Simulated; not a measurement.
# Ti4H3: one candidate of a structure search

Where does this trial cell of Ti4H3 go when cell and atoms are let free?

Computed with an electronic-structure code (DFT PBE, scalar-relativistic, plane waves, PAW, unless a step's input says otherwise).

### Step 1. The structure to begin with

Symmetry: P6/mmm, No. 191, hexagonal system. Conventional cell: a = 4.712 Å, b = 4.712 Å, c = 4.266 Å, α = 90.00°, β = 90.00°, γ = 120.00°. Ti (site symmetry -6m2) has 3 H at 1.36 Å as nearest neighbours. Ti (site symmetry 6/mmm) has 2 Ti at 2.13 Å and 6 H at 2.36 Å as nearest neighbours. Around Ti (site symmetry 6/mmm) lie 2 Ti at 2.13 Å. H (site symmetry mmm) has 2 Ti at 1.36 Å as nearest neighbours.

As a file:

```xyz
7
Lattice="4.7119 0.0000 0.0000 -2.3559 4.0806 0.0000 0.0000 0.0000 4.2658" Properties=species:S:1:pos:R:3 pbc="T T T"
Ti    0.0000    2.7204    0.0000
Ti    2.3559    1.3602    0.0000
Ti    0.0000    0.0000    0.0000
Ti    0.0000    0.0000    2.1329
H     2.3559    0.0000    0.0000
H    -1.1780    2.0403    0.0000
H     1.1780    2.0403    0.0000
```

Recipe of the guess: random cell by space group and Wyckoff sites (P6/mmm, No. 191). Lengths come from tabulated atomic sizes and are only a guess.

### Step 2. Probe: one point on a coarse mesh

Input file input.yaml:

```yaml
crystal:
  lattice:
    - [4.71188448, 0.0, 0.0]
    - [-2.35594224, 4.08061166, 0.0]
    - [0.0, 0.0, 4.26583789]
  atoms:
    - { symbol: Ti, position: [0.33333333, 0.66666667, 0.0] }
    - { symbol: Ti, position: [0.66666667, 0.33333333, 0.0] }
    - { symbol: Ti, position: [0.0, 0.0, 0.0] }
    - { symbol: Ti, position: [0.0, 0.0, 0.5] }
    - { symbol: H, position: [0.5, 0.0, 0.0] }
    - { symbol: H, position: [0.0, 0.5, 0.0] }
    - { symbol: H, position: [0.5, 0.5, 0.0] }
basis:
  ecutwfc: 420
kpoints:
  mp_grid: { grid: [6, 6, 4] }
hamiltonian:
  xc: pbe
scf:
  occupations: { method: gaussian, width: 0.1 }
  lower_state_search: "off"
output:
  forces: true
  stress: true
  eigenvalues: true
```

Launch:

```sh
> dft run input.yaml --threads 1 --pin off --max-ram 2560MiB --backend cpu --events-out ev --progress --plain --runs-dir out
```

Output, shortened:

```text
Warning: RAYON_NUM_THREADS=1 ignored (pool sized by the plan → 1); use --threads N
[...]
Pseudopotentials: kind: paw
Pseudopotential: Ti, paw, valence charge 12, recommended cutoff 420 eV (normal), Ti.paw
Pseudopotential: H, paw, valence charge 1, recommended cutoff 420 eV (normal), H.paw
Functional definition: PBE
[...]
Crystal: 7 atoms, lattice volume = 82.021 Å³
Basis set: ecut = 420 eV, 1605 PW (Γ), exchange–correlation on 64×64×60 points (8 copies of the dense FFT grid, shifted against one another)
Bands: 33, of which v1, the nominal top of the filled ones, is band 26 counted from 1 (25 counted from 0)
Symmetry: 24 space group operations
Space group: P6/mmm (ITA 191), of the structure as read, at distance tolerance 4.3e-5 Å
[...]
Free energy (F): -10035.439468 eV
[...]
E sigma→0 (E₀):  -10035.417753 eV
Entropy (-TS):   -0.043430 eV (-6.204 meV/atom)
Fermi energy:    10.808135 eV
[...]
--- Forces (eV/Å), atoms counted from 1 ---
  atom   1  Ti     0.00000000     0.00000000     0.00000000
  atom   2  Ti    -0.00000000    -0.00000000     0.00000000
  atom   3  Ti    -0.00000000     0.00000000     0.00000000
  atom   4  Ti    -0.00000000     0.00000000     0.00000000
  atom   5  H     -0.00000000     0.00000000     0.00000000
  atom   6  H     -0.00000000    -0.00000000     0.00000000
  atom   7  H     -0.00000000     0.00000000     0.00000000
[...]
--- Stress (GPa, compression-positive) ---
       66.083878      -0.000000       0.000000
        0.000000      66.083878       0.000000
        0.000000       0.000000      13.177646
  P = ⅓ Tr σ = 48.4485 GPa (484.485 kbar)
--- Band table (eV; the first three rows and the last of 21) ---
[...]
```

It took 1.7 s on 1 thread of Intel Xeon 6975P-C (Granite Rapids), shared host; peak memory 0.38 GiB.

The probe gives pressure 48.4 GPa, largest force 0.00 eV/Å, gap on this mesh none (metal). A cheap, loose relaxation comes first.

### Step 3. A loose first relaxation

input.yaml, as its differences from that of step 2:

```diff
@@ -26 +26,6 @@
   eigenvalues: true
+relax:
+  adjacent_minimum: "off"
+  f_tol: 0.04
+  max_steps: 70
+  cell: { stress_tol: 0.4 }
```

Launch:

```sh
> dft run input.yaml --threads 1 --pin off --max-ram 2560MiB --backend cpu --events-out ev --progress --plain --runs-dir out
```

Output:

```text
Warning: RAYON_NUM_THREADS=1 ignored (pool sized by the plan → 1); use --threads N
Engine: dft, x86_64-unknown-linux-gnu
[... 4 set-up lines as earlier in the session ...]
  parameter kappa = 0.804
  parameter beta = 0.06672455060314922
  exchange = pbe_x(kappa = kappa, mu = beta*pi^2/3)
  correlation = pbe_c(beta = beta)
Crystal: 7 atoms, lattice volume = 82.021 Å³
Basis set: ecut = 420 eV, 1605 PW (Γ), exchange–correlation on 64×64×60 points (8 copies of the dense FFT grid, shifted against one another)
Bands: 33, of which v1, the nominal top of the filled ones, is band 26 counted from 1 (25 counted from 0)
[... 2 set-up lines as earlier in the session ...]
k-points: 21 of 144
Non-local potential: Ti, projectors of the file, l = 0: 3, l = 1: 2, l = 2: 3, l = 3: 1
Non-local potential: H, projectors of the file, l = 0: 2, l = 1: 1
PAW form: soft (Blöchl's): semilocal exchange-correlation on the pseudo side does not see the compensation charge
PAW one-centre angular grid: Ti, 590 points (default); XC on 64 Gauss nodes
PAW one-centre angular grid: H, 110 points (default); XC on 64 Gauss nodes
Initial density: superposition of atomic densities (neutral atoms: chi_scale 0, normalization atom), corrected by the library's trained network
Initial wavefunctions: pseudopotential atomic-orbital guess
Functional: x = pbe(κ = 0.804, μ = 0.2195149727645171), c = pbe(β = 0.06672455060314922)
SCF iter   1: F=—  HF=-10035.508200 eV  |F-HF|=—  |Δ(HF+E_count)|=         —  Δρ=2.07e-2  dr2=3.43e-1  ethr=1.77e-3  ⟨swp⟩=4.3  Hψ=2660  notcnv=0
preconditioner: auto → Kerker (q_TF=auto, 2.521 Å⁻¹)  [metal: Δε(μ)=0.024 eV  Ē_g=4.260 eV  σ=0.100 eV  W_gap=0.13  n_scr=20 (ndim 8)  ℏωp=17.9 eV  f_vac=0.000  D(μ)=8.89/eV (n_scr^D=132)]
SCF iter   2: F=—  HF=-10035.454957 eV  |F-HF|=—  |Δ(HF+E_count)|=   5.32e-2  Δρ=1.07e-2  dr2=9.36e-2  ethr=6.73e-4  ⟨swp⟩=2.0  Hψ=1011  notcnv=0  defer=43
SCF iter   3: F=—  HF=-10035.440223 eV  |F-HF|=—  |Δ(HF+E_count)|=   1.47e-2  Δρ=2.13e-3  dr2=6.24e-3  ethr=1.84e-4  ⟨swp⟩=2.0  Hψ=876  notcnv=0  defer=43
SCF iter   4: F=—  HF=-10035.439600 eV  |F-HF|=—  |Δ(HF+E_count)|=   6.23e-4  Δρ=7.36e-4  dr2=9.07e-4  ethr=1.22e-5  ⟨swp⟩=2.0  Hψ=783  notcnv=0  defer=43
SCF iter   5: F=—  HF=-10035.439493 eV  |F-HF|=—  |Δ(HF+E_count)|=   1.06e-4  Δρ=3.40e-4  dr2=1.46e-4  ethr=1.78e-6  ⟨swp⟩=2.0  Hψ=757  notcnv=0  defer=43
SCF iter   6: F=—  HF=-10035.439477 eV  |F-HF|=—  |Δ(HF+E_count)|=   1.62e-5  Δρ=8.10e-5  dr2=7.23e-6  ethr=2.86e-7  ⟨swp⟩=2.0  Hψ=792  notcnv=0  defer=43
SCF iter   7: F=—  HF=-10035.439467 eV  |F-HF|=—  |Δ(HF+E_count)|=   9.70e-6  Δρ=1.94e-5  dr2=3.40e-7  ethr=1.42e-8  ⟨swp⟩=2.0  Hψ=857  notcnv=0  defer=43
SCF iter   8: F=-10035.439468 eV  HF=-10035.439468 eV  |F-HF|=7.06e-10  |Δ(HF+E_count)|=   8.03e-8  Δρ=3.82e-6  dr2=1.29e-8  ethr=1.96e-10  ⟨swp⟩=9.2  Hψ=2828  notcnv=0
SCF 1 converged in 8 iterations: F = -10035.439468 eV  dr2 = 1.29e-8
relax step   1: F+E_penalty+E_count = -10035.43946756 eV  Δ(F+E_penalty+E_count) = +0.000e0 eV  max|allowed force component| = 3.238e-17 eV/Å  Δτ_max = 0.0000 Å  P = +48.448 GPa  Ω = 82.021 Å³  (8 SCF iters, dr2 threshold 1.00e-7 eV, accepted)
Crystal: 7 atoms, lattice volume = 91.265 Å³
Basis set: ecut = 420 eV, 1737 PW (Γ), exchange–correlation on 64×64×60 points (8 copies of the dense FFT grid, shifted against one another)
Initial density: handed on by an earlier stage of this run
Initial wavefunctions: those handed on with the density
iter 1 solved again at ethr=2.35e-3 eV; its pass at ethr=3.10e-3 eV (dr2=1.20e0 eV) is discarded
SCF iter   1: F=—  HF=-10038.284787 eV  |F-HF|=—  |Δ(HF+E_count)|=         —  Δρ=2.39e-2  dr2=1.20e0  ethr=2.35e-3  ⟨swp⟩=1.0  Hψ=3880  notcnv=0
preconditioner: auto → Kerker (q_TF=auto, 2.476 Å⁻¹)  [metal: Δε(μ)=0.033 eV  Ē_g=3.814 eV  σ=0.100 eV  W_gap=0.18  n_scr=20 (ndim 8)  ℏωp=16.9 eV  f_vac=0.000  D(μ)=7.92/eV (n_scr^D=94)]
SCF iter   2: F=—  HF=-10038.172849 eV  |F-HF|=—  |Δ(HF+E_count)|=   1.12e-1  Δρ=9.91e-3  dr2=2.23e-1  ethr=2.35e-3  ⟨swp⟩=2.2  Hψ=864  notcnv=0
SCF iter   3: F=—  HF=-10038.131868 eV  |F-HF|=—  |Δ(HF+E_count)|=   4.10e-2  Δρ=2.95e-3  dr2=2.04e-2  ethr=4.37e-4  ⟨swp⟩=2.1  Hψ=964  notcnv=0  defer=18
SCF iter   4: F=—  HF=-10038.126925 eV  |F-HF|=—  |Δ(HF+E_count)|=   4.94e-3  Δρ=9.98e-4  dr2=1.59e-3  ethr=3.99e-5  ⟨swp⟩=2.0  Hψ=933  notcnv=0  defer=19
SCF iter   5: F=—  HF=-10038.126653 eV  |F-HF|=—  |Δ(HF+E_count)|=   2.72e-4  Δρ=3.42e-4  dr2=2.04e-4  ethr=3.12e-6  ⟨swp⟩=2.0  Hψ=782  notcnv=0  defer=19
SCF iter   6: F=—  HF=-10038.126507 eV  |F-HF|=—  |Δ(HF+E_count)|=   1.46e-4  Δρ=1.10e-4  dr2=1.76e-5  ethr=4.00e-7  ⟨swp⟩=2.3  Hψ=902  notcnv=0  defer=19
SCF iter   7: F=—  HF=-10038.126507 eV  |F-HF|=—  |Δ(HF+E_count)|=   8.80e-8  Δρ=3.44e-5  dr2=1.27e-6  ethr=3.45e-8  ⟨swp⟩=2.0  Hψ=807  notcnv=0  defer=19
SCF iter   8: F=-10038.126507 eV  HF=-10038.126507 eV  |F-HF|=1.04e-8  |Δ(HF+E_count)|=   2.40e-7  Δρ=9.25e-6  dr2=7.24e-8  ethr=1.37e-9  ⟨swp⟩=8.7  Hψ=3204  notcnv=0
the search or the solves at the SCF's close seem to have found levels that the self-consistency loop had missed (the run counts 1). By its estimate they hold under 1e-12 electrons; where the run keeps them, the occupations were computed again with them
SCF 2 converged in 8 iterations: F = -10038.126507 eV  dr2 = 7.24e-8
relax step   2: F+E_penalty+E_count = -10038.12650745 eV  Δ(F+E_penalty+E_count) = -2.687e0 eV  max|allowed force component| = 1.289e-17 eV/Å  Δτ_max = 0.0000 Å  P = +27.899 GPa  Ω = 91.265 Å³  energy of the carried Pulay correction = -8.705e-3 eV  (8 SCF iters, dr2 threshold 7.00e-7 eV, accepted)
Crystal: 7 atoms, lattice volume = 101.032 Å³
Basis set: ecut = 420 eV, 1977 PW (Γ), exchange–correlation on 64×64×60 points (8 copies of the dense FFT grid, shifted against one another)
iter 1 solved again at ethr=1.27e-3 eV; its pass at ethr=3.10e-3 eV (dr2=6.49e-1 eV) is discarded
SCF iter   1: F=—  HF=-10039.771048 eV  |F-HF|=—  |Δ(HF+E_count)|=         —  Δρ=1.76e-2  dr2=6.49e-1  ethr=1.27e-3  ⟨swp⟩=1.0  Hψ=3921  notcnv=0
preconditioner: auto → Kerker (q_TF=auto, 2.435 Å⁻¹)  [metal: Δε(μ)=0.020 eV  Ē_g=3.552 eV  σ=0.100 eV  W_gap=0.11  n_scr=26 (ndim 8)  ℏωp=16.1 eV  f_vac=0.000  D(μ)=8.57/eV (n_scr^D=94)]
SCF iter   2: F=—  HF=-10039.693301 eV  |F-HF|=—  |Δ(HF+E_count)|=   7.77e-2  Δρ=7.17e-3  dr2=1.08e-1  ethr=1.27e-3  ⟨swp⟩=2.2  Hψ=981  notcnv=0  defer=1
SCF iter   3: F=—  HF=-10039.666292 eV  |F-HF|=—  |Δ(HF+E_count)|=   2.70e-2  Δρ=2.80e-3  dr2=2.03e-2  ethr=2.12e-4  ⟨swp⟩=2.2  Hψ=989  notcnv=0  defer=1
SCF iter   4: F=—  HF=-10039.660717 eV  |F-HF|=—  |Δ(HF+E_count)|=   5.57e-3  Δρ=8.34e-4  dr2=1.32e-3  ethr=3.98e-5  ⟨swp⟩=2.0  Hψ=1007  notcnv=0  defer=5
SCF iter   5: F=—  HF=-10039.660503 eV  |F-HF|=—  |Δ(HF+E_count)|=   2.14e-4  Δρ=3.52e-4  dr2=2.01e-4  ethr=2.60e-6  ⟨swp⟩=2.0  Hψ=789  notcnv=0  defer=5
SCF iter   6: F=—  HF=-10039.660213 eV  |F-HF|=—  |Δ(HF+E_count)|=   2.90e-4  Δρ=1.13e-4  dr2=1.80e-5  ethr=3.94e-7  ⟨swp⟩=2.3  Hψ=924  notcnv=0  defer=6
SCF iter   7: F=—  HF=-10039.660214 eV  |F-HF|=—  |Δ(HF+E_count)|=   1.47e-6  Δρ=3.78e-5  dr2=1.64e-6  ethr=3.53e-8  ⟨swp⟩=2.0  Hψ=816  notcnv=0  defer=6
SCF iter   8: F=-10039.660215 eV  HF=-10039.660215 eV  |F-HF|=1.04e-9  |Δ(HF+E_count)|=   4.99e-7  Δρ=8.13e-6  dr2=6.77e-8  ethr=1.37e-9  ⟨swp⟩=8.8  Hψ=3097  notcnv=0
SCF 3 converged in 8 iterations: F = -10039.660215 eV  dr2 = 6.77e-8
relax step   3: F+E_penalty+E_count = -10039.66021496 eV  Δ(F+E_penalty+E_count) = -1.534e0 eV  max|allowed force component| = 1.221e-17 eV/Å  Δτ_max = 0.0000 Å  P = +13.429 GPa  Ω = 101.032 Å³  energy of the carried Pulay correction = -1.695e-2 eV  (8 SCF iters, dr2 threshold 7.00e-7 eV, accepted)
[... 13 lines left out ...]
relax step   4: F+E_penalty+E_count = -10040.29778077 eV  Δ(F+E_penalty+E_count) = -6.376e-1 eV  max|allowed force component| = 9.706e-18 eV/Å  Δτ_max = 0.0000 Å  P = +3.090 GPa  Ω = 110.806 Å³  energy of the carried Pulay correction = -2.436e-2 eV  (8 SCF iters, dr2 threshold 7.00e-7 eV, accepted)
[... 12 lines left out ...]
relax step   5: F+E_penalty+E_count = -10040.33602043 eV  Δ(F+E_penalty+E_count) = -3.824e-2 eV  max|allowed force component| = 8.963e-18 eV/Å  Δτ_max = 0.0000 Å  P = -0.288 GPa  Ω = 114.965 Å³  energy of the carried Pulay correction = -2.731e-2 eV  (7 SCF iters, dr2 threshold 7.00e-7 eV, accepted)
[... 12 lines left out ...]
relax step   6: F+E_penalty+E_count = -10040.49387804 eV  Δ(F+E_penalty+E_count) = -1.579e-1 eV  max|allowed force component| = 9.541e-18 eV/Å  Δτ_max = 0.0000 Å  P = +1.787 GPa  Ω = 114.965 Å³  stress off target by 2.40e0 GPa  SCF on the basis re-selected at this cell (its energy is not comparable with the rows above)  (7 SCF iters)
[... 13 lines left out ...]
relax step   7: F+E_penalty+E_count = -10040.51223297 eV  Δ(F+E_penalty+E_count) = -1.835e-2 eV  max|allowed force component| = 9.913e-19 eV/Å  Δτ_max = 0.0000 Å  P = +0.462 GPa  Ω = 117.269 Å³  energy of the carried Pulay correction = -1.200e-3 eV  (7 SCF iters, dr2 threshold 7.00e-7 eV, accepted)
[... 10 lines left out ...]
relax step   8: F+E_penalty+E_count = -10040.51331166 eV  Δ(F+E_penalty+E_count) = -1.079e-3 eV  max|allowed force component| = 9.706e-18 eV/Å  Δτ_max = 0.0000 Å  P = +0.049 GPa  Ω = 118.035 Å³  energy of the carried Pulay correction = -1.636e-3 eV  (6 SCF iters, dr2 threshold 7.00e-7 eV, accepted)
iter 1 solved again at ethr=1.88e-7 eV; its pass at ethr=3.10e-3 eV (dr2=9.61e-5 eV) is discarded
SCF iter   1: F=—  HF=-10040.514432 eV  |F-HF|=—  |Δ(HF+E_count)|=         —  Δρ=1.99e-4  dr2=1.42e-6  ethr=1.88e-7  ⟨swp⟩=3.4  Hψ=4500  notcnv=0
preconditioner: auto → Kerker (q_TF=auto, 2.372 Å⁻¹)  [metal: Δε(μ)=0.009 eV  Ē_g=3.252 eV  σ=0.100 eV  W_gap=0.05  n_scr=26 (ndim 8)  ℏωp=14.9 eV  f_vac=0.000  D(μ)=9.98/eV (n_scr^D=130)]
SCF iter   2: F=—  HF=-10040.514753 eV  |F-HF|=—  |Δ(HF+E_count)|=   3.21e-4  Δρ=1.01e-4  dr2=4.08e-7  ethr=2.79e-9  ⟨swp⟩=2.0  Hψ=886  notcnv=0
SCF iter   3: F=—  HF=-10040.514837 eV  |F-HF|=—  |Δ(HF+E_count)|=   8.41e-5  Δρ=4.70e-6  dr2=2.35e-8  ethr=8.00e-10  ⟨swp⟩=2.0  Hψ=890  notcnv=0
SCF iter   4: F=—  HF=-10040.514837 eV  |F-HF|=—  |Δ(HF+E_count)|=   4.34e-8  Δρ=1.72e-6  dr2=7.25e-9  ethr=4.62e-11  ⟨swp⟩=2.0  Hψ=831  notcnv=0
iter 5 did not close the SCF: its close was put off for the readings that it lacked (scf_convergence_deferred on its scf_iter line)
SCF iter   5: F=-10040.514837 eV  HF=-10040.514837 eV  |F-HF|=2.74e-9  |Δ(HF+E_count)|=   3.14e-9  Δρ=1.51e-6  dr2=4.20e-9  ethr=1.42e-11  ⟨swp⟩=2.0  Hψ=812  notcnv=0
SCF iter   6: F=-10040.514837 eV  HF=-10040.514837 eV  |F-HF|=1.47e-10  |Δ(HF+E_count)|=  1.91e-10  Δρ=4.28e-7  dr2=3.99e-10  ethr=8.23e-12  ⟨swp⟩=2.7  Hψ=2137  notcnv=0
SCF 9 converged in 6 iterations: F = -10040.514837 eV  dr2 = 3.99e-10
relax step   9: F+E_penalty+E_count = -10040.51483745 eV  Δ(F+E_penalty+E_count) = -1.526e-3 eV  max|allowed force component| = 1.008e-17 eV/Å  Δτ_max = 0.0000 Å  P = +0.037 GPa  Ω = 118.035 Å³  stress off target by 5.61e-2 GPa  SCF on the basis re-selected at this cell (its energy is not comparable with the rows above)  (6 SCF iters)
basis re-selected at this cell: Δ(F+E_penalty+E_count) = -1.526e-3 eV, ΔP = -0.012 GPa vs the last step (what re-selecting the basis moved, of the pressure what is left beyond the Pulay correction that the steps carried, after the strain that the cell walked since its last selection, with what the two solves' SCF thresholds leave and, on support functions, any second-order correction that the steps lacked; it is no measure of the basis error at this ecutwfc). This SCF's stress stands 5.61e-2 GPa from its target on what of the cell is left free (relax.cell.stress_tol is 4.00e-1 GPa) and its largest allowed force component is 1.01e-17 eV/Å (relax.f_tol is 4.00e-2 eV/Å): within both
SCF converged after 6 iterations
Free energy (F): -10040.514837 eV
Harris-Foulkes:  -10040.514837 eV  (|F-HF|=1.47e-10)
Internal energy: -10040.464939 eV  (E = F + TS)
E sigma→0 (E₀):  -10040.489888 eV
Entropy (-TS):   -0.049898 eV (-7.128 meV/atom)
Fermi energy:    6.688143 eV
--- Per-component energies (eV) ---
  E_band       = -950.419244
  E_kinetic    = 1133.216037
  E_local      = -5109.051067  (includes V_loc(G=0)·N_el)
  E_nonlocal   = 44.194416
  E_hartree    = 2095.300609
  E_xc         = -412.947416
  E_vxc        = -517.389964  (∫ρ·V_xc dr)
  E_paw        = -4196.252631  (= ΣΔE_a)
  E_vpaw       = -691.987545  (= ΣTr[D̂ρ^β])
  E_aug_tail   = -0.003507  (compensation charges beyond the density's cutoff)
  E_ewald      = -3594.921379
  E_smearing   = -0.049898  (= −TS)
  E_closure    = -0.000000  (closes the sum)
  Σ components = -10040.514837   (vs F -10040.514837, Δ=0.00e0)
--- Forces (eV/Å), atoms counted from 1 ---
  atom   1  Ti     0.00000000    -0.00000000     0.00000000
  atom   2  Ti    -0.00000000     0.00000000     0.00000000
  atom   3  Ti     0.00000000     0.00000000     0.00000000
  atom   4  Ti     0.00000000    -0.00000000     0.00000000
  atom   5  H      0.00000000     0.00000000     0.00000000
  atom   6  H      0.00000000    -0.00000000     0.00000000
  atom   7  H      0.00000000     0.00000000     0.00000000
  max |Σ_I F_I| component: 2.89e-19 eV/Å
--- Stress (GPa, compression-positive) ---
        0.056105      -0.000000       0.000000
       -0.000000       0.056105       0.000000
        0.000000       0.000000      -0.001927
  P = ⅓ Tr σ = 0.0368 GPa (0.368 kbar)
--- Band table (eV; the first three rows and the last of 21) ---
  k-point 0: bands = ["-50.4521", "-50.4233", "-50.1489", "-49.4284", "-27.4296", "-26.8949", "-26.8748", "-26.7447", "-26.7447", "-26.5868", "-26.5868", "-26.4725", "-26.4725", "-25.9352", "-25.9352", "-24.3218", "-0.2471", "2.1987", "2.1987", "4.8658", "5.3813", "5.3813", "5.5600", "6.1786", "6.1786", "6.8486", "6.8486", "7.2013", "7.2013", "7.5239", "8.2725", "8.2725", "8.7137"]
  k-point 1: bands = ["-50.4520", "-50.4233", "-50.0689", "-49.5192", "-27.0141", "-26.8951", "-26.8759", "-26.7446", "-26.7446", "-26.5809", "-26.5809", "-26.4329", "-26.4329", "-25.9848", "-25.9848", "-24.8191", "-0.0885", "2.2515", "2.2515", "5.1567", "5.6925", "5.6925", "6.1916", "6.3467", "6.3467", "6.6135", "6.6135", "7.3745", "7.3745", "7.8130", "8.2023", "8.2023", "8.3036"]
  k-point 2: bands = ["-50.4519", "-50.4232", "-49.9460", "-49.6528", "-26.8981", "-26.8771", "-26.7445", "-26.7445", "-26.5770", "-26.5770", "-26.3785", "-26.3785", "-26.0544", "-26.0472", "-26.0472", "-25.8564", "0.0844", "2.3070", "2.3070", "5.0418", "5.9426", "5.9426", "6.4123", "6.4123", "6.8109", "6.8109", "7.5749", "7.5749", "7.6629", "8.1412", "8.2547", "8.2547", "8.3342"]
  k-point 20: bands = ["-50.4375", "-50.4375", "-49.9460", "-49.6530", "-26.8876", "-26.8876", "-26.7555", "-26.6627", "-26.6627", "-26.5582", "-26.3785", "-26.3785", "-26.0542", "-26.0497", "-26.0497", "-25.8566", "1.2360", "1.2360", "2.3203", "5.2715", "5.6566", "5.8075", "5.8075", "6.4950", "6.4950", "7.6151", "7.6151", "7.7938", "7.7938", "8.2061", "8.3251", "8.3251", "8.3578"]
--- Relaxed structure (7 steps of the walk, 7 accepted, 2 SCFs on fresh bases) ---
  F+E_penalty+E_count = -10040.51483745 eV   max|allowed force component| = 1.008e-17 eV/Å   (the final SCF, on the basis selected at the relaxed cell)
  cell:  # Å, volume = 118.0350 Å³
    - [5.554328925074733, 2.9240743181234345e-33, 0.0]
    - [-2.7771644625373666, 4.810189950089432, 0.0]
    - [0.0, 0.0, 4.417909402022783]
  atoms:
    - { symbol: Ti, position: [0.3333333333333333, 0.6666666666666666, 0.0] }
    - { symbol: Ti, position: [0.6666666666666666, 0.3333333333333333, 0.0] }
    - { symbol: Ti, position: [7.993392539405208e-35, -2.9585973253530034e-36, 0.0] }
    - { symbol: Ti, position: [-3.412873543062177e-37, -6.400051780956487e-36, 0.5] }
    - { symbol: H, position: [0.5, -1.3496295751528657e-34, 0.0] }
    - { symbol: H, position: [0.0, 0.5, 0.0] }
    - { symbol: H, position: [0.5, 0.5, 0.0] }
```

Wall time 21 s (1 thread of Intel Xeon 6975P-C (Granite Rapids), shared host); peak memory 0.43 GiB.

The steps of the relaxation:

| step | E - E(step 1) (eV/cell) | largest force component (eV/Å) | pressure (GPa) | volume (Å³) |
| --- | --- | --- | --- | --- |
| 1 | 0.0000 | 0.0000 | 48.45 | 82.02 |
| 2 | -2.6870 | 0.0000 | 27.90 | 91.26 |
| 3 | -4.2207 | 0.0000 | 13.43 | 101.03 |
| 4 | -4.8583 | 0.0000 | 3.09 | 110.81 |
| 5 | -4.8966 | 0.0000 | -0.29 | 114.96 |
| 6 | -5.0544 | 0.0000 | 1.79 | 114.96 |
| 7 | -5.0728 | 0.0000 | 0.46 | 117.27 |
| 8 | -5.0738 | 0.0000 | 0.05 | 118.03 |
| 9 | -5.0754 | 0.0000 | 0.04 | 118.03 |

Step 1 is the start. Steps 6, 9 each repeat the geometry before them on a plane-wave basis chosen anew, so the energy can jump there without any move.

|  | before | after | change |
| --- | --- | --- | --- |
| a (Å) | 4.712 | 5.554 | +17.9 % |
| b (Å) | 4.712 | 5.554 | +17.9 % |
| c (Å) | 4.266 | 4.418 | +3.6 % |
| volume (Å³/atom) | 11.72 | 16.86 | +43.9 % |
| shortest distance (Å) | 1.360 | 1.603 | +17.9 % |
| space group (0.01 Å) | P6/mmm | P6/mmm | same |

Forces and stress were held to the start's 24 operations: a distortion of lower symmetry was not tested.

[end of part 1 of 4]
